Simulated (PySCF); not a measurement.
# C₅N₆Ru (-2): ligand-field states

Aim: compute the ligand-field states of C₅N₆Ru (-2).

Computed with PySCF 2.14.0 and routines of our own; the level stands in each step. Atoms count from 0.

### Step 1. The starting structure

12 atoms, charge -2, states of the metal's open shell are computed; geometry from: model start, shaken.

### Step 2. Optimising the geometry at PBE0-D3(BJ)/def2-SVP

The job: settings as JSON, then the geometry in Å.

```
{"job": {"xc": "PBE0", "basis": "def2-SVP", "d3": "d3bj", "grid": 1, "maxiter": 45, "solvent": "water", "kind": "geom"}, "charge": -2, "metal": "Ru", "open_shell": "d2"}
Ru     0.000020     0.004480    -0.004110
N     -0.013360    -0.006820     1.655130
C      0.000900     0.020100    -2.027380
N     -0.009310     0.007350    -3.179650
C      2.021580    -0.013960    -0.000440
N      3.195430    -0.020160    -0.006860
C     -2.048520    -0.019340    -0.027630
N     -3.188530    -0.019010     0.004070
C      0.002350     2.017200    -0.037750
N     -0.008080     3.184270     0.001700
C     -0.022950    -2.027170    -0.014680
N     -0.012130    -3.169090    -0.012110
```

The run is started by

```
OMP_NUM_THREADS=1 python lf_run.py task.json out
```

The driver reads the jobs from task.json and runs them one after another.

The program printed:

```text
step   0  E = -613.14814224  max force = 0.126818
step   1  E = -613.16891636  max force = 0.061111
step   2  E = -613.17446942  max force = 0.017882
step   3  E = -613.17742525  max force = 0.010393
step   4  E = -613.17765049  max force = 0.006594
step   5  E = -613.17776067  max force = 0.002999
step   6  E = -613.17780260  max force = 0.004716
step   7  E = -613.17782633  max force = 0.001136
step   8  E = -613.17782987  max force = 0.000829
step   9  E = -613.17783254  max force = 0.000476
step  10  E = -613.17783338  max force = 0.000098
optimisation converged
```

Run time: 23 min. Hardware: 1 thread of Intel Xeon at 2.50GHz, shared host; peak memory 1.4 GiB.

Relaxation path:

```tsv
step	energy from step 0 (eV)	largest force component (eV/Å)
0	0.0000	6.5212
1	-0.5653	3.1425
2	-0.7164	0.9195
3	-0.7968	0.5344
4	-0.8030	0.3391
5	-0.8060	0.1542
6	-0.8071	0.2425
7	-0.8077	0.0584
8	-0.8078	0.0426
9	-0.8079	0.0245
10	-0.8079	0.0050
```

Close pairs (by a distance rule), those that changed most:

```tsv
bond	before (Å)	after (Å)	change (Å)
Ru0–C2	2.023	2.279	+0.256
Ru0–N1	1.659	1.611	-0.048
Ru0–C8	2.013	2.048	+0.035
Ru0–C4	2.022	2.048	+0.026
C6–N7	1.140	1.164	+0.023
C10–N11	1.142	1.164	+0.022
Ru0–C10	2.032	2.048	+0.016
C2–N3	1.152	1.166	+0.014
```

The end geometry stands in the next job.

```tsv
at the end point	value
point group (found at 0.08 Å tolerance)	C4v
rotational constants (GHz, main isotopes)	0.808, 0.807, 0.665
```

### Step 3. Ligand-field states: state-averaged CASSCF in water

The job: settings as JSON, then the geometry in Å.

```
{"job": {"kind": "lf", "basis": {"metal": "x2c-TZVPall", "ligand": "x2c-SVPall"}, "nevpt": true, "solvent": "water"}, "charge": -2, "metal": "Ru", "open_shell": "d2"}
Ru     0.000000     0.000000     0.000000
N      0.000000     0.000000     1.611271
C     -0.000000    -0.000000    -2.279051
N     -0.000000    -0.000000    -3.445370
C      2.021992    -0.000000    -0.323488
N      3.171157    -0.000000    -0.505737
C     -2.021992    -0.000000    -0.323488
N     -3.171157    -0.000000    -0.505737
C     -0.000000     2.021992    -0.323488
N     -0.000000     3.171157    -0.505737
C      0.000000    -2.021992    -0.323488
N      0.000000    -3.171157    -0.505737
```

With the program's defaults for keys left out, this is: state-averaged CASSCF of the metal d shell, SC-NEVPT2 on the averaged canonical orbitals, state-interaction spin-orbit coupling.

The program printed:

```text
basis functions 217, electrons 118, active (2e, 5o)
stage 1: DIIS on the effective Fock matrix, level shift 0.30
cycle   1  E = -5037.7344553461  dE = -5.038e+03  max|g| = 1.962e+00
cycle   2  E = -5040.0415308659  dE = -2.307e+00  max|g| = 9.009e-01
cycle   3  E = -5043.5348725695  dE = -3.493e+00  max|g| = 3.885e-01
cycle   4  E = -5042.6785172639  dE =  8.564e-01  max|g| = 3.590e-01
cycle   5  E = -5042.8534997190  dE = -1.750e-01  max|g| = 1.345e-01
cycle   6  E = -5042.9011006185  dE = -4.760e-02  max|g| = 1.089e-01
cycle   7  E = -5042.9336656509  dE = -3.257e-02  max|g| = 1.020e-01
cycle   8  E = -5042.9667783173  dE = -3.311e-02  max|g| = 1.226e-01
cycle   9  E = -5042.9717645931  dE = -4.986e-03  max|g| = 2.753e-01
cycle  10  E = -5042.9538593024  dE =  1.791e-02  max|g| = 3.372e-01
cycle  11  E = -5042.9406611410  dE =  1.320e-02  max|g| = 4.379e-01
...
cycle  42  E = -5043.7751588089  dE = -3.091e-03  max|g| = 2.076e-02
cycle  43  E = -5043.7757653320  dE = -6.065e-04  max|g| = 5.635e-03
cycle  44  E = -5043.7758797342  dE = -1.144e-04  max|g| = 3.589e-03
cycle  45  E = -5043.7759245815  dE = -4.485e-05  max|g| = 1.468e-03
cycle  46  E = -5043.7759305146  dE = -5.933e-06  max|g| = 6.715e-04
cycle  47  E = -5043.7759322613  dE = -1.747e-06  max|g| = 4.487e-04
cycle  48  E = -5043.7759326543  dE = -3.930e-07  max|g| = 1.618e-04
cycle  49  E = -5043.7759327241  dE = -6.983e-08  max|g| = 9.265e-05
cycle  50  E = -5043.7759327434  dE = -1.932e-08  max|g| = 1.791e-05
cycle  51  E = -5043.7759327455  dE = -2.067e-09  max|g| = 1.149e-05
cycle  52  E = -5043.7759327461  dE = -6.403e-10  max|g| = 5.589e-06
converged average energy = -5043.7759327461

 mult deg   label        CASSCF/cm-1   NEVPT2/cm-1
   1   1   1A1                 0.0           0.0
   3   1   3A2             38128.7       51941.6
   1   1   1A2             41964.2       54901.1
   3   2   3E                454.3       56596.3
   1   2   1E               4406.1       59256.2
   3   1   3B2             41529.6       79292.6
   3   1   3A2             51655.0       80377.6
   1   1   1B2             48321.2       84795.1
   1   1   1B1             59285.7       87600.2
   1   1   1B2             59130.0       87746.9
   1   1   1A1             66496.5       94071.0
   3   2   3E              49732.3      110002.6
   1   2   1E              53782.4      112151.2
   1   1   1A1             92369.7      115536.4
   3   2   3E              72311.7      124803.9
   1   2   1E              76732.6      127998.3
   3   1   3B1             89904.0      136494.0
   1   1   1B1             97633.7      141722.9
   1   1   1A1            114947.6      164298.2

spin-orbit levels / cm-1
      0.00  x1  1A1 1.00
  51927.45  x1  3A2 0.99
  51937.97  x2  3A2 0.99
  54830.98  x1  1A2 0.95 3E 0.05
  56296.85  x1  3E 1.00
  56303.07  x1  3E 1.00
  56595.50  x1  3E 0.98
  56595.51  x1  3E 0.98
  56951.31  x1  3E 0.99
  57010.45  x1  3E 0.95 1A2 0.05
  59300.75  x2  1E 0.98
  79336.10  x1  3B2 1.00
  79336.42  x2  3B2 1.00
  80383.11  x1  3A2 1.00
  80406.24  x2  3A2 1.00
  84829.48  x1  1B2 1.00
  87621.63  x1  1B1 1.00
  87765.50  x1  1B2 1.00
  94110.43  x1  1A1 1.00
 109804.21  x1  3E 1.00
 109807.03  x1  3E 1.00
 110016.40  x2  3E 0.98
 110226.13  x1  3E 0.98
 110296.61  x1  3E 1.00
 112229.06  x2  1E 0.98
 115682.78  x1  1A1 0.98
 124574.50  x1  3E 1.00
 124576.36  x1  3E 1.00
 124819.91  x2  3E 0.99
 125109.49  x1  3E 1.00
```

It took 2.5 min on 1 thread of Intel Xeon at 2.50GHz, shared host; peak memory 1 GiB.

Warnings kept with the result: an active orbital is not mainly the metal shell.

An active orbital is only 37 % metal, under the run's own bar for a metal shell, so levels, ζ, ground spin and magnetism of this run may not be those of the metal's shell and are not read here.

### Step 4. Ligand-field states: state-averaged CASSCF (avg hs) in water

Settings changed since step 3:

```diff
@@ -1,2 +1,2 @@
-{"job": {"kind": "lf", "basis": {"metal": "x2c-TZVPall", "ligand": "x2c-SVPall"}, "nevpt": true, "solvent": "water"}, "charge": -2, "metal": "Ru", "open_shell": "d2"}
+{"job": {"kind": "lf", "basis": {"metal": "x2c-TZVPall", "ligand": "x2c-SVPall"}, "nevpt": true, "solvent": "water", "avg": "hs"}, "charge": -2, "metal": "Ru", "open_shell": "d2"}
 Ru     0.000000     0.000000     0.000000
```

Level: state-averaged CASSCF of the metal d shell, SC-NEVPT2 on the averaged canonical orbitals, state-interaction spin-orbit coupling.

The program printed:

```text
basis functions 217, electrons 118, active (2e, 5o)
stage 1: DIIS on the effective Fock matrix, level shift 0.30
cycle   1  E = -5037.7430077784  dE = -5.038e+03  max|g| = 1.962e+00
cycle   2  E = -5040.0779376322  dE = -2.335e+00  max|g| = 8.984e-01
cycle   3  E = -5042.5638051025  dE = -2.486e+00  max|g| = 7.774e-01
cycle   4  E = -5042.2196238026  dE =  3.442e-01  max|g| = 5.901e-01
cycle   5  E = -5042.6019829995  dE = -3.824e-01  max|g| = 2.773e-01
cycle   6  E = -5042.9488001877  dE = -3.468e-01  max|g| = 4.094e-01
cycle   7  E = -5043.4258730940  dE = -4.771e-01  max|g| = 3.452e-01
cycle   8  E = -5043.5687458230  dE = -1.429e-01  max|g| = 1.821e-01
cycle   9  E = -5043.6033215298  dE = -3.458e-02  max|g| = 1.894e-01
cycle  10  E = -5043.6226031042  dE = -1.928e-02  max|g| = 1.586e-01
cycle  11  E = -5043.6515137934  dE = -2.891e-02  max|g| = 6.705e-02
...
cycle  29  E = -5043.6772240487  dE = -3.288e-05  max|g| = 1.951e-03
cycle  30  E = -5043.6772503486  dE = -2.630e-05  max|g| = 9.323e-04
cycle  31  E = -5043.6772603385  dE = -9.990e-06  max|g| = 7.798e-04
cycle  32  E = -5043.6772625962  dE = -2.258e-06  max|g| = 4.784e-04
cycle  33  E = -5043.6772635789  dE = -9.827e-07  max|g| = 2.149e-04
cycle  34  E = -5043.6772638158  dE = -2.369e-07  max|g| = 8.542e-05
cycle  35  E = -5043.6772638654  dE = -4.959e-08  max|g| = 4.097e-05
cycle  36  E = -5043.6772638767  dE = -1.132e-08  max|g| = 3.511e-05
cycle  37  E = -5043.6772638796  dE = -2.862e-09  max|g| = 2.261e-05
cycle  38  E = -5043.6772638810  dE = -1.450e-09  max|g| = 1.080e-05
cycle  39  E = -5043.6772638814  dE = -3.911e-10  max|g| = 3.063e-06
converged average energy = -5043.6772638814

 mult deg   label        CASSCF/cm-1   NEVPT2/cm-1
   1   1   1T2g                0.0           0.0
   1   1   1Eg            148054.8       15157.2
   3   1   3T1g            34413.9       40057.2
   3   1   3T1g            35326.3       49941.7
   1   1   1Eg             82800.9       50489.7
   1   1   1T2g            40303.9       54792.0
   3   1   3T1g            65565.6       70739.8
   1   1   1T1g            68018.8       72819.5
   3   1   3T2g            70802.4       77971.8
   3   1   3T1g            96677.0       80717.8
   1   1   1T2g            75458.1       81922.1
   1   1   1T2g           103573.9       89565.8
   3   1   3T1g           123245.5      100239.5
   1   1   1Eg             86822.7      102779.0
   1   1   1T1g           128853.8      104159.4
   3   1   3T2g           127064.4      112154.4
   1   1   1T2g           131736.2      116224.0
   3   1   3T2g           103952.9      129755.1
   1   1   1T2g           109697.4      134246.7
   3   1   3T1g           112743.5      138218.8
   1   1   1T1g           117032.6      141429.0
   1   1   1Eg            153661.5      146258.0
   1   1   1A1g           169594.6      154091.3
   3   1   3B1            147411.9      155188.1
   1   1   1Eg            156425.9      159050.2

spin-orbit levels / cm-1
      0.00  x1  1T2g 1.00
  15162.87  x1  1Eg 1.00
  40041.44  x1  3T1g 1.00
  40042.75  x1  3T1g 1.00
  40044.23  x1  3T1g 1.00
  49887.39  x1  3T1g 0.94 1Eg 0.06
  49937.15  x1  3T1g 1.00
  49938.79  x1  3T1g 1.00
  50515.98  x1  1Eg 0.94 3T1g 0.06
  54780.52  x1  1T2g 1.00
  70756.43  x1  3T1g 1.00
  70758.61  x1  3T1g 1.00
  70760.31  x1  3T1g 1.00
  72836.56  x1  1T1g 1.00
  77994.12  x1  3T2g 1.00
  77995.08  x1  3T2g 1.00
  78001.01  x1  3T2g 1.00
  80700.86  x1  3T1g 0.99
  80702.31  x1  3T1g 1.00
  80713.19  x1  3T1g 1.00
  81958.78  x1  1T2g 0.99
  89544.74  x1  1T2g 1.00
 100231.17  x1  3T1g 0.99
 100247.35  x1  3T1g 1.00
 100252.31  x1  3T1g 1.00
 102791.66  x1  1Eg 0.99
 104162.79  x1  1T1g 1.00
 112155.90  x1  3T2g 1.00
 112169.64  x1  3T2g 1.00
 112173.17  x1  3T2g 1.00
```

Wall time 2.3 min (1 thread of Intel Xeon at 2.50GHz, shared host); peak memory 1 GiB.

Warnings kept with the result: an active orbital is not mainly the metal shell.

An active orbital is only 40 % metal, under the run's own bar for a metal shell, so levels, ζ, ground spin and magnetism of this run may not be those of the metal's shell and are not read here.

### Step 5. Summary of results

```
                            quantity                 value
                         point group                   C4v
rotational constants (main isotopes)  0.81, 0.81, 0.67 GHz
```

In words: Relaxing lowered the energy by 0.808 eV in 10 steps; the close pair that moved most is Ru0–C2, from 2.023 to 2.279 Å. No frequency check was run at this level, so the end point may be a saddle. Steps 3, 4 are set aside: its active space failed the test for the metal's shell.
